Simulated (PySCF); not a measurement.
# diboron tetrafluoride (B2F4): core binding energies at several levels of theory

How much do the core binding energies of diboron tetrafluoride (B2F4) (`FB(F)B(F)F`) depend on the level of theory, and what does each level cost?

Computed with PySCF 2.14.0, with density-fitted response routines of our own, on a single molecule in the gas phase. Atoms are numbered from 0 throughout.

### Step 1. The molecule as given

6 atoms, charge 0, multiplicity 1; geometry from: GFN2-xTB. The atoms were then displaced at random by about 0.01 Å, so the start is not that level's minimum.

Bonds of the start (Å): F0–B1 1.32, B1–F2 1.33, B1–B3 1.76, B3–F4 1.29, B3–F5 1.29.

### Step 2. Optimising the geometry at PBE0-D3(BJ)/def2-SVP

What the job is given:

```
{"job": {"xc": "PBE0", "basis": "def2-SVP", "d3": "d3bj", "grid": 1, "shake": 0.01, "kind": "geom"}, "charge": 0, "multiplicity": 1}
F     -1.561770    -1.028160     0.458550
B     -0.854260    -0.074150    -0.116120
F     -1.580090     0.740330    -0.874780
B      0.882590     0.073550     0.101840
F      1.403830     0.754970     1.066560
F      1.733870    -0.496560    -0.680710
```

On the command line:

```
$ OMP_NUM_THREADS=1 python probes_run.py task.json out
```

One launch serves the whole session: the jobs run in the order shown.

Standard output:

```text
step   0  E = -448.50868670  max force = 0.031883
step   1  E = -448.50834447  max force = 0.017239
step   2  E = -448.51052047  max force = 0.009367
step   3  E = -448.51099536  max force = 0.006320
step   4  E = -448.51129064  max force = 0.004663
step   5  E = -448.51135713  max force = 0.002190
step   6  E = -448.51139524  max force = 0.000680
step   7  E = -448.51140325  max force = 0.000384
optimisation converged
```

Run time: 15 s. Hardware: 1 thread of Arm Neoverse V2, shared host; peak memory 0.34 GiB.

Step by step: (the energy doesn't fall at every step)

```
step  energy from step 0 (eV)  largest force component (eV/Å)
   0                   0.0000                          1.6395
   1                   0.0093                          0.8865
   2                  -0.0499                          0.4817
   3                  -0.0628                          0.3250
   4                  -0.0709                          0.2398
   5                  -0.0727                          0.1126
   6                  -0.0737                          0.0350
   7                  -0.0739                          0.0197
```

Close pairs (by a distance rule), those that changed most:

```
 bond  before (Å)  after (Å)  change (Å)
B1–B3       1.757      1.723      -0.034
B3–F5       1.289      1.318      +0.029
B3–F4       1.291      1.318      +0.027
B1–F2       1.329      1.318      -0.011
F0–B1       1.319      1.318      -0.001
```

The end geometry stands in the next job.

```
                         at the end point                value
  point group (found at 0.08 Å tolerance)                  D2d
rotational constants (GHz, main isotopes)  5.282, 2.050, 2.034
                        dipole moment (D)                 0.01
```

### Step 3. Core holes by ΔSCF: SCAN, X2C

What the job is given:

```
{"job": {"kind": "xps"}, "charge": 0, "multiplicity": 1}
F     -0.698876    -1.502221     0.964731
B     -0.713983    -0.442346     0.180954
F     -1.885111    -0.082314    -0.305059
B      0.722786     0.431652    -0.193237
F      1.145622     1.428317     0.558995
F      1.451284     0.137649    -1.251313
```

With the program's defaults for keys left out, this is: delta-SCF UKS SCAN, pcX-2 on the ionised atom, pcseg-1 elsewhere, spin-free X2C.

Standard output:

```text
ground state, core basis on atom 0 (F), 115 functions
  cycle   1  E = -449.41213729  |g| = 8.48e-01
  cycle   2  E = -449.13232440  |g| = 1.60e+00
  cycle   3  E = -449.51887730  |g| = 5.53e-02
  cycle   4  E = -449.51910508  |g| = 5.14e-02
  cycle   5  E = -449.51947469  |g| = 8.89e-03
  cycle   6  E = -449.51948785  |g| = 2.22e-03
  cycle   7  E = -449.51948770  |g| = 1.23e-03
  cycle   8  E = -449.51948760  |g| = 2.40e-04
  E(ground) = -449.50435004 Eh
hole in F 1s of atom 0
  cycle   1  E = -423.12600526  |g| = 2.58e+00
  cycle   2  E = -423.09337992  |g| = 2.11e+00
  cycle   3  E = -423.93249081  |g| = 4.71e-01
  cycle   4  E = -423.92340879  |g| = 4.82e-01
  cycle   5  E = -423.99886621  |g| = 3.66e-02
  cycle   6  E = -423.99926004  |g| = 1.82e-02
  cycle   7  E = -423.99934199  |g| = 7.79e-03
  cycle   8  E = -423.99936174  |g| = 1.30e-03
  cycle   9  E = -423.99936385  |g| = 2.18e-04
  E(ion) = -423.99149769 Eh   <S^2> = 0.7564   hole on atom = 1.000   binding energy = 694.240 eV
ground state, core basis on atom 1 (B), 115 functions
  cycle   1  E = -449.47531336  |g| = 1.18e-01
  cycle   2  E = -449.47141114  |g| = 1.92e-01
  cycle   3  E = -449.47714708  |g| = 1.31e-02
  cycle   4  E = -449.47715279  |g| = 1.17e-02
  cycle   5  E = -449.47717548  |g| = 1.71e-03
  cycle   6  E = -449.47717545  |g| = 2.09e-04
  E(ground) = -449.46090024 Eh
hole in B 1s of atom 1
  cycle   1  E = -441.74982722  |g| = 1.16e+00
  cycle   2  E = -439.54465370  |g| = 2.10e+00
  cycle   3  E = -441.87595907  |g| = 8.04e-01
  cycle   4  E = -442.07195359  |g| = 2.72e-01
  cycle   5  E = -442.09899474  |g| = 1.54e-01
  cycle   6  E = -442.10638156  |g| = 5.42e-02
  cycle   7  E = -442.10731492  |g| = 1.12e-02
  cycle   8  E = -442.10736144  |g| = 3.70e-03
  cycle   9  E = -442.10736068  |g| = 4.48e-03
  cycle  10  E = -442.10736704  |g| = 8.65e-04
  cycle  11  E = -442.10736898  |g| = 2.39e-04
  E(ion) = -442.09423131 Eh   <S^2> = 0.7679   hole on atom = 1.000   binding energy = 200.457 eV
```

Run time: 5.2 s. Hardware: 1 thread of Arm Neoverse V2, shared host; peak memory 0.35 GiB.

The holes in one table. −ε is the ground-state orbital energy:

```
     hole      stands for             environment  ΔSCF (eV)  −ε (eV)   ⟨S²⟩
F1s on F0  F0, F2, F4, F5    fluorine bonded to B     694.24    667.8  0.756
B1s on B1          B1, B3  boron bonded to B, 2 F     200.46    183.4  0.768
```

Each hole run stands for the others of its class of like atoms.

### Step 4. X-ray photoelectron lines: B3LYP, X2C

Same as in step 3 but for these lines:

```diff
@@ -1,2 +1,2 @@
-{"job": {"kind": "xps"}, "charge": 0, "multiplicity": 1}
+{"job": {"kind": "xps", "xc": "B3LYP"}, "charge": 0, "multiplicity": 1}
 F     -0.698876    -1.502221     0.964731
```

Level: delta-SCF UKS B3LYP, pcX-2 on the ionised atom, pcseg-1 elsewhere, spin-free X2C.

Standard output:

```text
ground state, core basis on atom 0 (F), 115 functions
  cycle   1  E = -449.52907385  |g| = 8.27e-01
  cycle   2  E = -449.34195142  |g| = 1.39e+00
  cycle   3  E = -449.63864558  |g| = 3.04e-02
  cycle   4  E = -449.63861216  |g| = 3.58e-02
  cycle   5  E = -449.63879725  |g| = 3.18e-03
  cycle   6  E = -449.63879952  |g| = 7.72e-04
  cycle   7  E = -449.63880044  |g| = 3.51e-04
  E(ground) = -449.63893456 Eh
hole in F 1s of atom 0
  cycle   1  E = -423.25615400  |g| = 2.60e+00
  cycle   2  E = -423.31977310  |g| = 2.07e+00
  cycle   3  E = -424.10264280  |g| = 3.49e-01
  cycle   4  E = -424.10140259  |g| = 3.28e-01
  cycle   5  E = -424.13590275  |g| = 1.76e-02
  cycle   6  E = -424.13601146  |g| = 4.42e-03
  cycle   7  E = -424.13601614  |g| = 2.08e-03
  cycle   8  E = -424.13601801  |g| = 4.56e-04
  E(ion) = -424.13599053 Eh   <S^2> = 0.7544   hole on atom = 1.000   binding energy = 693.970 eV
ground state, core basis on atom 1 (B), 115 functions
  cycle   1  E = -449.59153635  |g| = 7.37e-02
  cycle   2  E = -449.59055718  |g| = 1.04e-01
  cycle   3  E = -449.59223368  |g| = 7.77e-03
  cycle   4  E = -449.59223829  |g| = 4.97e-03
  cycle   5  E = -449.59224290  |g| = 6.95e-04
  cycle   6  E = -449.59224188  |g| = 6.72e-05
  E(ground) = -449.59207724 Eh
hole in B 1s of atom 1
  cycle   1  E = -441.84989868  |g| = 1.16e+00
  cycle   2  E = -440.39885866  |g| = 1.92e+00
  cycle   3  E = -442.06434405  |g| = 6.45e-01
  cycle   4  E = -442.19237976  |g| = 2.18e-01
  cycle   5  E = -442.20940462  |g| = 8.26e-02
  cycle   6  E = -442.21145242  |g| = 3.53e-02
  cycle   7  E = -442.21183064  |g| = 6.67e-03
  cycle   8  E = -442.21184961  |g| = 1.30e-03
  cycle   9  E = -442.21185102  |g| = 4.29e-04
  E(ion) = -442.21167923 Eh   <S^2> = 0.7585   hole on atom = 1.000   binding energy = 200.831 eV
```

Run time: 6 s. Hardware: 1 thread of Arm Neoverse V2, shared host; peak memory 0.42 GiB.

The holes in one table. −ε is the ground-state orbital energy:

```
     hole      stands for             environment  ΔSCF (eV)  −ε (eV)   ⟨S²⟩
F1s on F0  F0, F2, F4, F5    fluorine bonded to B     693.97    673.2  0.754
B1s on B1          B1, B3  boron bonded to B, 2 F     200.83    187.0  0.758
```

Each hole run stands for the others of its class of like atoms.

### Step 5. X-ray photoelectron lines: PBE0, X2C

Same as in step 4 but for these lines:

```diff
@@ -1,2 +1,2 @@
-{"job": {"kind": "xps", "xc": "B3LYP"}, "charge": 0, "multiplicity": 1}
+{"job": {"kind": "xps", "xc": "PBE0"}, "charge": 0, "multiplicity": 1}
 F     -0.698876    -1.502221     0.964731
```

Method: delta-SCF UKS PBE0, pcX-2 on the ionised atom, pcseg-1 elsewhere, spin-free X2C.

Standard output:

```text
ground state, core basis on atom 0 (F), 115 functions
  cycle   1  E = -449.07893447  |g| = 7.67e-01
  cycle   2  E = -448.95711171  |g| = 1.19e+00
  cycle   3  E = -449.17609578  |g| = 2.57e-02
  cycle   4  E = -449.17610937  |g| = 2.55e-02
  cycle   5  E = -449.17620264  |g| = 4.50e-03
  cycle   6  E = -449.17620554  |g| = 5.19e-04
  cycle   7  E = -449.17620563  |g| = 2.97e-04
  E(ground) = -449.17631688 Eh
hole in F 1s of atom 0
  cycle   1  E = -422.81244869  |g| = 2.59e+00
  cycle   2  E = -422.96713252  |g| = 1.96e+00
  cycle   3  E = -423.66954452  |g| = 3.10e-01
  cycle   4  E = -423.67190751  |g| = 2.71e-01
  cycle   5  E = -423.69550872  |g| = 1.49e-02
  cycle   6  E = -423.69558730  |g| = 2.91e-03
  cycle   7  E = -423.69559048  |g| = 1.00e-03
  cycle   8  E = -423.69559143  |g| = 6.09e-04
  cycle   9  E = -423.69559108  |g| = 5.44e-05
  E(ion) = -423.69551832 Eh   <S^2> = 0.7550   hole on atom = 1.000   binding energy = 693.368 eV
ground state, core basis on atom 1 (B), 115 functions
  cycle   1  E = -449.12836451  |g| = 8.99e-02
  cycle   2  E = -449.12729560  |g| = 1.14e-01
  cycle   3  E = -449.12931282  |g| = 1.01e-02
  cycle   4  E = -449.12932481  |g| = 5.21e-03
  cycle   5  E = -449.12932909  |g| = 3.85e-04
  E(ground) = -449.12911446 Eh
hole in B 1s of atom 1
  cycle   1  E = -441.41240868  |g| = 1.16e+00
  cycle   2  E = -440.62658199  |g| = 1.59e+00
  cycle   3  E = -441.66187282  |g| = 5.57e-01
  cycle   4  E = -441.76140209  |g| = 1.71e-01
  cycle   5  E = -441.77217930  |g| = 5.14e-02
  cycle   6  E = -441.77299500  |g| = 2.64e-02
  cycle   7  E = -441.77321824  |g| = 5.04e-03
  cycle   8  E = -441.77323346  |g| = 1.36e-03
  cycle   9  E = -441.77323575  |g| = 5.58e-04
  cycle  10  E = -441.77323716  |g| = 2.49e-04
  E(ion) = -441.77301506 Eh   <S^2> = 0.7636   hole on atom = 1.000   binding energy = 200.170 eV
```

It took 6.1 s on 1 thread of Arm Neoverse V2, shared host; peak memory 0.42 GiB.

The holes in one table. −ε is the ground-state orbital energy:

```
     hole      stands for             environment  ΔSCF (eV)  −ε (eV)   ⟨S²⟩
F1s on F0  F0, F2, F4, F5    fluorine bonded to B     693.37    675.6  0.755
B1s on B1          B1, B3  boron bonded to B, 2 F     200.17    187.9  0.764
```

Each hole run stands for the others of its class of like atoms.

### Step 6. Core-electron binding energies: PBE, X2C

Same as in step 5 but for these lines:

```diff
@@ -1,2 +1,2 @@
-{"job": {"kind": "xps", "xc": "PBE0"}, "charge": 0, "multiplicity": 1}
+{"job": {"kind": "xps", "xc": "PBE"}, "charge": 0, "multiplicity": 1}
 F     -0.698876    -1.502221     0.964731
```

With the program's defaults for keys left out, this is: delta-SCF UKS PBE, pcX-2 on the ionised atom, pcseg-1 elsewhere, spin-free X2C.

Standard output:

```text
ground state, core basis on atom 0 (F), 115 functions
  cycle   1  E = -449.08715054  |g| = 7.63e-01
  cycle   2  E = -448.77778136  |g| = 1.60e+00
  cycle   3  E = -449.17673781  |g| = 6.96e-02
  cycle   4  E = -449.17723936  |g| = 5.97e-02
  cycle   5  E = -449.17775346  |g| = 1.11e-02
  cycle   6  E = -449.17777837  |g| = 2.20e-03
  cycle   7  E = -449.17778080  |g| = 1.14e-03
  cycle   8  E = -449.17778121  |g| = 1.23e-04
  E(ground) = -449.17791523 Eh
hole in F 1s of atom 0
  cycle   1  E = -422.82161881  |g| = 2.61e+00
  cycle   2  E = -422.54807329  |g| = 2.37e+00
  cycle   3  E = -423.59794462  |g| = 5.93e-01
  cycle   4  E = -423.56642078  |g| = 6.56e-01
  cycle   5  E = -423.70924400  |g| = 4.86e-02
  cycle   6  E = -423.70977722  |g| = 3.54e-02
  cycle   7  E = -423.71013907  |g| = 9.78e-03
  cycle   8  E = -423.71017686  |g| = 1.55e-03
  cycle   9  E = -423.71017797  |g| = 1.80e-04
  E(ion) = -423.71007040 Eh   <S^2> = 0.7540   hole on atom = 1.000   binding energy = 693.015 eV
ground state, core basis on atom 1 (B), 115 functions
  cycle   1  E = -449.13021745  |g| = 9.61e-02
  cycle   2  E = -449.12730604  |g| = 1.55e-01
  cycle   3  E = -449.13113089  |g| = 2.13e-02
  cycle   4  E = -449.13117240  |g| = 1.41e-02
  cycle   5  E = -449.13120689  |g| = 1.35e-03
  cycle   6  E = -449.13120561  |g| = 2.06e-04
  E(ground) = -449.13091970 Eh
hole in B 1s of atom 1
  cycle   1  E = -441.43445023  |g| = 1.17e+00
  cycle   2  E = -438.92388195  |g| = 2.26e+00
  cycle   3  E = -441.54705496  |g| = 8.44e-01
  cycle   4  E = -441.76145070  |g| = 3.07e-01
  cycle   5  E = -441.79319534  |g| = 1.71e-01
  cycle   6  E = -441.80216756  |g| = 6.33e-02
  cycle   7  E = -441.80349036  |g| = 1.37e-02
  cycle   8  E = -441.80357181  |g| = 1.87e-03
  cycle   9  E = -441.80357309  |g| = 6.96e-04
  cycle  10  E = -441.80357284  |g| = 7.93e-04
  cycle  11  E = -441.80357406  |g| = 1.06e-04
  E(ion) = -441.80328239 Eh   <S^2> = 0.7641   hole on atom = 1.000   binding energy = 199.395 eV
```

It took 3.4 s on 1 thread of Arm Neoverse V2, shared host; peak memory 0.42 GiB.

Binding energies by hole, beside the orbital energy of the ground state; the difference holds orbital relaxation and, for a density functional, its self-interaction error:

```
     hole      stands for             environment  ΔSCF (eV)  −ε (eV)   ⟨S²⟩
F1s on F0  F0, F2, F4, F5    fluorine bonded to B     693.02    661.5  0.754
B1s on B1          B1, B3  boron bonded to B, 2 F     199.40    180.1  0.764
```

Each hole run stands for the others of its class of like atoms.

[end of part 1 of 2]
